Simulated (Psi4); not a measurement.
# BBr2F (dibromofluoroborane): MP3/cc-pVDZ

What is the vertical singlet–triplet gap of BBr2F (dibromofluoroborane) at MP3/cc-pVDZ? 

The calculation is run with Psi4 1.11.

5 further runs of the same task are left out: 5 that didn't finish.

## 1. Starting point

The species is BBr2F (4 atoms), meant as a singlet with charge 0. As SMILES, `FB(Br)Br`. The shape is that of a PBE0-D4/def2-TZVP optimisation.

Bond lengths: F1–B2 1.307 Å, B2–Br3 1.901 Å, B2–Br4 1.901 Å. Angles: F1–B2–Br3 119.1°, F1–B2–Br4 119.1°, Br3–B2–Br4 121.7°.

## 2. A single-point energy at MP3/cc-pVDZ

Contents of job.py:

```python
import psi4

psi4.set_memory('2200 MB')
psi4.set_num_threads(1)
psi4.set_output_file('output.dat', False)

geom = psi4.geometry("""
0 1
F      1.316550     0.465960     0.364370
B      0.123960     0.043770     0.034160
Br    -0.483040    -1.629420     0.701450
Br    -0.957470     1.119690    -1.099980
symmetry c1
no_reorient
no_com
""")

psi4.set_options({
    'reference': 'rhf',
    'puream': True,
    'e_convergence': 1e-09,
    'd_convergence': 1e-08,
    'scf_type': 'pk',
    'num_frozen_docc': 20,
    'mp_type': 'conv',
})

energy_value = psi4.energy('mp3/cc-pVDZ', molecule=geom)
print('E =', round(energy_value, 9))
for k, v in sorted(psi4.core.scalar_variables().items()):
    print(f'{k:45s} {v:18.10f}')
```

Launch:

```sh
$ python job.py
```

output.dat:

```text
[...]
  Running in c1 symmetry.
[...]
  Nuclear repulsion =  430.663016420337158
[...]
  Multiplicity = 1
[...]
  Nalpha       = 42
  Nbeta        = 42
[...]
    Number of basis functions: 82
[...]
   @RHF iter   1: -5268.81612596800369   -3.38045e+00   9.18382e-03 ADIIS/DIIS
[...]
   @RHF iter  11: -5269.03162843447535   -1.72804e-11   9.79533e-09 DIIS
[...]
    Orbital Energies [Eh]
    ---------------------
    Doubly Occupied:
       1A   -490.093663     2A   -490.093661     3A    -65.230453
       4A    -65.230450     5A    -58.586986     6A    -58.586983
       7A    -58.586317     8A    -58.586315     9A    -58.586076
      10A    -58.586074    11A    -26.351623    12A     -9.879205
      13A     -9.879187    14A     -7.791101    15A     -7.490777
      16A     -7.490772    17A     -7.485182    18A     -7.485179
      19A     -7.483944    20A     -7.483941    21A     -3.227202
      22A     -3.227194    23A     -3.224585    24A     -3.224568
      25A     -3.223169    26A     -3.223138    27A     -3.216890
      28A     -3.216882    29A     -3.216822    30A     -3.216815
      31A     -1.669411    32A     -1.073246    33A     -1.036805
      34A     -0.820515    35A     -0.734132    36A     -0.719391
[...]
  @RHF Final Energy: -5269.03162843447535
   => Energetics <=
    Nuclear Repulsion Energy =            430.6630164203371578
    One-Electron Energy =               -8195.0007857658856665
    Two-Electron Energy =                2495.3061409110732711
    Total Energy =                      -5269.0316284344753512
[...]
 Multipole Moments:
 ------------------------------------------------------------------------------------
     Multipole            Electronic (a.u.)      Nuclear  (a.u.)        Total (a.u.)
 ------------------------------------------------------------------------------------
 L = 1.  Multiply by 2.5417464519 to convert [e a0] to [Debye]
 Dipole X            :         71.6213090          -71.7134057           -0.0920968
 Dipole Y            :         25.3426036          -25.3753558           -0.0327522
 Dipole Z            :         19.8134820          -19.8391386           -0.0256565
 Magnitude           :                                                    0.1010583
[...]
	SCS-MP2 Total Energy (a.u.)        : -5269.52814283446878
	SOS-MP2 Total Energy (a.u.)        : -5269.51480073431958
[...]
	SOS-PI-MP2 Total Energy (a.u.)     : -5269.55196783430802
[...]
	MP2 Total Energy (a.u.)            : -5269.55482703476446
[...]
	SCS-MP3 Total Energy (a.u.)        : -5269.53154867200828
[...]
	MP3 Total Energy (a.u.)            : -5269.56845038492338
[...]
```

Wall time 91 s (1 thread of AMD EPYC 7R43 (Zen 3), shared host); peak memory 0.46 GiB.

## 3. The triplet

Contents of input.inp:

```
memory 2200 MB

molecule {
  0 3
  F
  B 1 r2
  Br 2 r3 1 a3
  Br 2 r4 1 a4 3 d4

  r2 = 1.307499
  r3 = 1.900866
  a3 = 119.13251
  r4 = 1.900886
  a4 = 119.13227
  d4 = 179.97485
  symmetry c1
  no_reorient
  no_com
}

set {
  basis           cc-pVDZ
  reference       uhf
  puream          true
  e_convergence   1e-09
  d_convergence   1e-08
  scf_type        pk
  num_frozen_docc 20
  maxiter         100
  mp_type         conv
}

E, wfn = energy("mp3", return_wfn=True)
print_variables()
```

Launch:

```sh
$ psi4 input.inp input.out -n 1
```

input.out:

```text
[...]
  Running in c1 symmetry.
[...]
  Nuclear repulsion =  430.662989381578996
[...]
  Multiplicity = 3
[...]
  Nalpha       = 43
  Nbeta        = 41
[...]
    Number of basis functions: 82
[...]
   @UHF iter   1: -5268.65598992993637   -3.22032e+00   7.90749e-03 DIIS/ADIIS
[...]
   @UHF iter  20: -5268.79730534042119   -1.18234e-11   9.59443e-09 DIIS
[...]
   @S^2 Observed:                2.034968115E+00
[...]
    Orbital Energies [Eh]
    ---------------------
    Alpha Occupied:
       1A   -490.137949     2A   -490.137943     3A    -65.272977
       4A    -65.272970     5A    -58.632639     6A    -58.632632
       7A    -58.628247     8A    -58.628241     9A    -58.628149
      10A    -58.628143    11A    -26.269765    12A     -9.922398
      13A     -9.922380    14A     -7.664848    15A     -7.539238
      16A     -7.539230    17A     -7.527356    18A     -7.527348
      19A     -7.524021    20A     -7.524015    21A     -3.270735
      22A     -3.270721    23A     -3.269827    24A     -3.269820
      25A     -3.264801    26A     -3.264794    27A     -3.257873
      28A     -3.257856    29A     -3.257154    30A     -3.257143
      31A     -1.596559    32A     -1.110368    33A     -1.078497
      34A     -0.760401    35A     -0.686019    36A     -0.672838
[...]
  @UHF Final Energy: -5268.79730534042119
   => Energetics <=
    Nuclear Repulsion Energy =            430.6629893815789956
    One-Electron Energy =               -8193.3180143740592030
    Two-Electron Energy =                2493.8577196520586767
    Total Energy =                      -5268.7973053404220991
  UHF NO Occupations:
  HONO-2 :   41  A 1.9899764
  HONO-1 :   42  A 1.0000000
[...]
 Multipole Moments:
 ------------------------------------------------------------------------------------
     Multipole            Electronic (a.u.)      Nuclear  (a.u.)        Total (a.u.)
 ------------------------------------------------------------------------------------
 L = 1.  Multiply by 2.5417464519 to convert [e a0] to [Debye]
 Dipole X            :          0.0011669           -0.0004002            0.0007667
 Dipole Y            :         -0.0000635           -0.0000116           -0.0000752
 Dipole Z            :          3.0554354           -2.2624454            0.7929901
 Magnitude           :                                                    0.7929905
[...]
	SCS-MP2 Total Energy (a.u.)        : -5269.28716114650979
	SOS-MP2 Total Energy (a.u.)        : -5269.27330642824836
[...]
	SOS-PI-MP2 Total Energy (a.u.)     : -5269.30992189654262
[...]
	MP2 Total Energy (a.u.)            : -5269.31487058303082
[...]
	SCS-MP3 Total Energy (a.u.)        : -5269.29183975837077
[...]
	MP3 Total Energy (a.u.)            : -5269.33358503047657
[...]
```

Run time: 97 s. Hardware: 1 thread of AMD EPYC 7R43 (Zen 3), shared host; peak memory 0.47 GiB.

## 4. What came out

At MP3/cc-pVDZ, 20 core orbitals frozen:

```
                                                           quantity           value
                                              singlet: total energy  -5269.56845 Eh
                       singlet: HOMO energy (Hartree–Fock orbitals)       -11.54 eV
                       singlet: LUMO energy (Hartree–Fock orbitals)         2.61 eV
                     singlet: HOMO–LUMO gap (Hartree–Fock orbitals)        14.15 eV
              singlet: correlation energy (20 core orbitals frozen)      -536.8 mEh
                                              triplet: total energy  -5269.33359 Eh
triplet: HOMO energy (Hartree–Fock orbitals) (highest over α and β)        -5.63 eV
 triplet: LUMO energy (Hartree–Fock orbitals) (lowest over α and β)        -4.10 eV
              triplet: correlation energy (20 core orbitals frozen)      -536.3 mEh
                         triplet: ⟨S²⟩ of the reference determinant           2.035
                   vertical energy of the triplet above the singlet        6.391 eV
```

**Reading.** At this shape the triplet lies 6.39 eV (147 kcal/mol) above the singlet.
